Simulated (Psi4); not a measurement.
# InNH2Cl (SMILES [NH2][In][Cl]): a chain of runs, part 2 of 2

Psi4 1.11. The steps go on from the part before.

### 5 The singlet anion: a single-point energy at PBE0/def2-SVPD (density fitting, core potential) (run 4)

Input file clh2inn.in:

```
memory 1600 mb

molecule {
  -1 1
  N     -0.153060     0.838505    -0.496650
  In    -0.418494    -1.213054    -0.154675
  Cl     1.418716    -2.241516     1.025273
  H     -1.003472     1.321632    -0.781801
  H      0.203127     1.310184     0.335776
  symmetry c1
}

set {
  basis def2-SVPD
}

energy_value = energy("pbe0")
print_variables()
```

Started as:

```bash
$ psi4 -i clh2inn.in -o clh2inn.out -n 1
```

clh2inn.out:

```text
[...]
    !!!  WARNING: ECP capability is in beta. Please check occupations closely.  !!!
[...]
  Running in c1 symmetry.
[...]
  Nuclear repulsion =  152.264099183725676
[...]
  Multiplicity = 1
[...]
  Nalpha       = 24
  Nbeta        = 24
[...]
    Number of basis functions: 95
[...]
   @DF-RKS iter   1:  -705.47902688773570   -6.90937e-01   1.04784e-02 ADIIS/DIIS
[...]
   @DF-RKS iter  10:  -706.01102138554677   -1.10711e-08   3.02975e-07 DIIS
[...]
    Orbital Energies [Eh]
    ---------------------
    Doubly Occupied:
       1A   -101.466275     2A    -14.185344     3A     -9.315233
       4A     -7.052055     5A     -7.049612     6A     -7.049039
       7A     -4.502525     8A     -2.900359     9A     -2.896971
      10A     -2.892175    11A     -0.657792    12A     -0.625580
      13A     -0.570062    14A     -0.566366    15A     -0.566041
      16A     -0.560885    17A     -0.553958    18A     -0.296260
      19A     -0.234155    20A     -0.165344    21A     -0.139266
      22A     -0.135451    23A     -0.097164    24A     -0.013513
[...]
  @DF-RKS Final Energy:  -706.01102138554677
   => Energetics <=
    Nuclear Repulsion Energy =            152.2640991837256763
    One-Electron Energy =               -1359.4287188178550423
    Two-Electron Energy =                 541.0703237263664960
    DFT Exchange-Correlation Energy =     -39.9167254777838423
    Empirical Dispersion Energy =           0.0000000000000000
    VV10 Nonlocal Energy =                  0.0000000000000000
    Total Energy =                       -706.0110213855467691
[...]
 Multipole Moments:
 ------------------------------------------------------------------------------------
     Multipole            Electronic (a.u.)      Nuclear  (a.u.)        Total (a.u.)
 ------------------------------------------------------------------------------------
 L = 1.  Multiply by 2.5417464519 to convert [e a0] to [Debye]
 Dipole X            :        -26.8031110           26.1952696           -0.6078414
 Dipole Y            :         -4.2904580            4.8015266            0.5110686
 Dipole Z            :        -13.6476436           13.6707877            0.0231441
 Magnitude           :                                                    0.7944796
[...]
```

It took 5.1 s on 1 thread of Intel Xeon 6975P-C (Granite Rapids), shared host; peak memory 0.48 GiB.

### 6 The singlet anion: a geometry optimisation at PBE0/def2-SVPD (density fitting, core potential) (run 5)

Input file calc.in:

```
memory 1600 MB

molecule molecule1 {
  -1 1
  N
  In 1 2.096735
  Cl 2 2.413577 1 113.59737
  H 1 1.018785 2 113.8272 3 -165.77859
  H 1 1.020923 4 107.47849 2 -123.73584
  units angstrom
  symmetry c1
}

set {
  basis def2-SVPD
  geom_maxiter 50
}

e_tot, wfn = opt('pbe0', return_wfn=True)
```

Started as:

```bash
$ psi4 -i calc.in -o calc.out -n 1
```

calc.out:

```text
[...]
    !!!  WARNING: ECP capability is in beta. Please check occupations closely.  !!!
[...]
  Running in c1 symmetry.
[...]
  Nuclear repulsion =  152.264076629747166
[...]
  Multiplicity = 1
[...]
  Nalpha       = 24
  Nbeta        = 24
[...]
    Number of basis functions: 95
[...]
   @DF-RKS iter   1:  -705.46589723721661   -7.07069e-01   1.06299e-02 ADIIS/DIIS
[...]
    !!!  WARNING: ECP capability is in beta. Please check occupations closely.  !!!
[...]
   @DF-RKS iter   9:  -706.02808109803641   -1.13687e-13   4.30774e-10 DIIS
[...]
    Orbital Energies [Eh]
    ---------------------
    Doubly Occupied:
       1A   -101.446047     2A    -14.181203     3A     -9.293345
       4A     -7.030081     5A     -7.027936     6A     -7.027554
       7A     -4.506327     8A     -2.903805     9A     -2.901049
      10A     -2.895394    11A     -0.644916    12A     -0.593973
      13A     -0.572933    14A     -0.568733    15A     -0.568238
      16A     -0.565685    17A     -0.556459    18A     -0.294142
      19A     -0.230773    20A     -0.139402    21A     -0.115316
      22A     -0.111517    23A     -0.071667    24A     -0.046107
[...]
  @DF-RKS Final Energy:  -706.02808109803641
   => Energetics <=
    Nuclear Repulsion Energy =            146.3440007234381710
    One-Electron Energy =               -1348.0350693417390175
    Two-Electron Energy =                 535.5561648550949485
    DFT Exchange-Correlation Energy =     -39.8931773348303835
    Empirical Dispersion Energy =           0.0000000000000000
    VV10 Nonlocal Energy =                  0.0000000000000000
    Total Energy =                       -706.0280810980364095
[...]
 Multipole Moments:
 ------------------------------------------------------------------------------------
     Multipole            Electronic (a.u.)      Nuclear  (a.u.)        Total (a.u.)
 ------------------------------------------------------------------------------------
 L = 1.  Multiply by 2.5417464519 to convert [e a0] to [Debye]
 Dipole X            :          0.0015144           -0.0022911           -0.0007767
 Dipole Y            :         36.9307470          -35.4847929            1.4459541
 Dipole Z            :         18.8251148          -18.8704071           -0.0452923
 Magnitude           :                                                    1.4466635
[...]
  -Total Gradient:
     Atom            X                  Y                   Z
    ------   -----------------  -----------------  -----------------
       1        0.000007267128    -0.000033410712     0.000012338240
       2       -0.000003947664     0.000100825300    -0.000037637422
       3        0.000002496759    -0.000177920867     0.000033172762
       4        0.000001070919    -0.000110781757     0.000028885901
       5       -0.000006655336     0.000020013919    -0.000005057547
[...]
    Final optimized geometry and variables:
    Molecular point group: c1
    Full point group: C1
    Geometry (in Angstrom), charge = -1, multiplicity = 1:
    N
    IN            1    2.138306
    CL            2    2.644631      1   91.169998
    H             1    1.014679      2  126.485235      3  179.959566
    H             1    1.015437      4  110.297155      2  179.896483
    Psi4 run time: 0:00:54.65
[...]
```

On the terminal:

```text
Optimizer: Optimization complete!
```

It took 56 s on 1 thread of Intel Xeon 6975P-C (Granite Rapids), shared host; peak memory 0.57 GiB.

The path in brief:

```csv
step,energy from the first frame kept (eV),largest force (eV/Å)
0,0.0000,2.4905
1,-0.3289,0.8756
2,-0.4194,0.2686
3,-0.4384,0.1907
4,-0.4460,0.1542
5,-0.4523,0.1249
6,-0.4567,0.0644
7,-0.4589,0.0678
8,-0.4601,0.0692
9,-0.4630,0.0544
10,-0.4640,0.0485
11,-0.4642,0.0195
12,-0.4642,0.0093
```

After the run. Bond lengths: N1–In2 2.138 Å, In2–Cl3 2.645 Å, N1–H4 1.015 Å, N1–H5 1.015 Å. Angles: N1–In2–Cl3 91.2°, In2–N1–H4 126.5°, In2–N1–H5 123.2°, H4–N1–H5 110.3°.

### 7 What came out

What follows sums up all 2 parts.

```
                                                                   quantity          value
                            run 1, UPBE0/def2-SVPD: total energy at the end  -705.93423 Eh
                                      run 1, UPBE0/def2-SVPD: dipole moment         3.73 D
                 run 1, UPBE0/def2-SVPD: HOMO energy (highest over α and β)       -6.63 eV
                  run 1, UPBE0/def2-SVPD: LUMO energy (lowest over α and β)       -3.87 eV
                                               run 1, UPBE0/def2-SVPD: ⟨S²⟩          0.757
                                        singlet cation, run 2: total energy  -705.61534 Eh
                                         singlet cation, run 2: HOMO energy      -13.84 eV
                                         singlet cation, run 2: LUMO energy      -10.70 eV
                                       singlet cation, run 2: HOMO–LUMO gap        3.14 eV
                             singlet cation, run 3: total energy at the end  -705.65271 Eh
                                         singlet cation, run 3: HOMO energy      -13.88 eV
                                         singlet cation, run 3: LUMO energy       -8.57 eV
                                       singlet cation, run 3: HOMO–LUMO gap        5.31 eV
                                         singlet anion, run 4: total energy  -706.01102 Eh
                                          singlet anion, run 4: HOMO energy       -0.37 eV
                                          singlet anion, run 4: LUMO energy        3.50 eV
singlet anion, run 4: HOMO–LUMO gap (to an unbound level, set by the basis)        3.87 eV
                              singlet anion, run 5: total energy at the end  -706.02808 Eh
                                          singlet anion, run 5: HOMO energy       -1.25 eV
                                          singlet anion, run 5: LUMO energy        3.41 eV
singlet anion, run 5: HOMO–LUMO gap (to an unbound level, set by the basis)        4.67 eV
     adiabatic electron affinity (to the singlet anion, no zero-point term)       2.554 eV
    adiabatic ionisation energy (to the singlet cation, no zero-point term)       7.660 eV
```

**Reading.** The adiabatic electron affinity (to the singlet anion, no zero-point term) is 2.55 eV (59 kcal/mol). The adiabatic ionisation energy (to the singlet cation, no zero-point term) is 7.66 eV (739 kJ/mol). The optimisation (run 1, UPBE0/def2-SVPD) took 4 steps and changed the energy by -0.017 eV. The optimisation (singlet cation, run 3) took 14 steps and changed the energy by -1.017 eV. The optimisation (singlet anion, run 5) took 13 steps and changed the energy by -0.464 eV.
